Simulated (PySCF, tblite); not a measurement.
# CH8GePSi radical: geometry, infrared bands and EPR parameters

Wanted: the infrared bands and EPR parameters of CH8GePSi radical (`[SiH3][CH][GeH2][PH2]`), by calculation.

The runs use tblite 0.8.0 and PySCF 2.14.0, with density-fitted response routines of our own; the level of theory stands in each step. All values are computed, except where a source is named. Atoms are numbered from 0 throughout.

## Step 1: The molecule as given

12 atoms, charge 0, multiplicity 2; geometry from: force field or distance geometry start.

Bonds of the start (Å): Si0–C1 1.86, C1–Ge2 1.93, Ge2–P3 2.30, Si0–H4 1.46, Si0–H5 1.48, Si0–H6 1.47, C1–H7 1.12, Ge2–H8 1.55, Ge2–H9 1.54, P3–H10 1.45, P3–H11 1.44.

## Step 2: Optimising the geometry with GFN2-xTB

The job: settings as JSON, then the geometry in Å.

```
{"job": {"kind": "relax", "xc": "GFN2-xTB", "basis": "xTB"}, "charge": 0, "multiplicity": 2}
Si     1.418900     1.199400     0.468700
C      0.846700    -0.435200     1.152300
Ge    -0.512000    -1.209300     0.018500
P     -2.403400     0.098300     0.063300
H      1.908600     1.011000    -0.893000
H      0.276200     2.143200     0.454000
H      2.486300     1.748700     1.308500
H      1.724400    -1.125900     1.210200
H     -0.864600    -2.631700     0.522300
H      0.001800    -1.294200    -1.435400
H     -3.041700    -0.621300    -1.025700
H     -1.840000     1.116300    -0.781400
```

Command:

```console
OMP_NUM_THREADS=1 python probes_run.py task.json out
```

The driver reads the jobs from task.json and runs them one after another.

**Question.** This job is followed by: GFN2-xTB harmonic vibrations, gas phase; UKS B3LYP, def2-TZVP-core on Ge, pcH-1 on C H P Si, non-relativistic, mean-field spin-orbit, GIAO. Predict these results of the whole session: strongest single infrared mode (GFN2-xTB); zero-point energy (GFN2-xTB); g(iso) (B3LYP); ⟨S²⟩; largest a(iso) (averaged by class); potential on the surface of density 0.002 e/bohr³, 1st and 99th percentile.

**Answer**, as computed:

| quantity | value |
| --- | --- |
| strongest single infrared mode (GFN2-xTB) | 1926 cm⁻¹, 471 km/mol |
| zero-point energy (GFN2-xTB) | 42.9 kcal/mol |
| g(iso) (B3LYP) | 2.00168 |
| ⟨S²⟩ | 0.754 (exact 0.75) |
| largest a(iso) (averaged by class) | 13C on C1, 87.9 MHz |
| potential on the surface of density 0.002 e/bohr³, 1st and 99th percentile | -0.71 V and 1.12 V |

**Reading.** The optimisation took 83 steps and gained 0.489 eV; among the close pairs (by a distance rule), P3–H10 changed most, from 1.453 to 1.389 Å. All 30 modes are real, so the xTB geometry is a minimum. The strongest single mode, at 1926 cm⁻¹, moves mainly H9 and H8. Unscaled tight-binding wavenumbers are off by several per cent, some by more. Its intensities can rank the bands wrongly. C1 carries the largest spin population, 0.99 e. The isotropic g lies 0.6 ppt below the free-electron value. The hyperfine terms hold no scalar relativity, which the heavier nuclei need. The conformer search found further structures of the same energy, which may be mirror or relabelled copies of this one.

Wall-clock with 12 atoms in the input: PySCF, 3.1 min, on one thread of Arm Neoverse N1. Time covers all that its run computed. The hosts were shared with other jobs, which can slow a run.
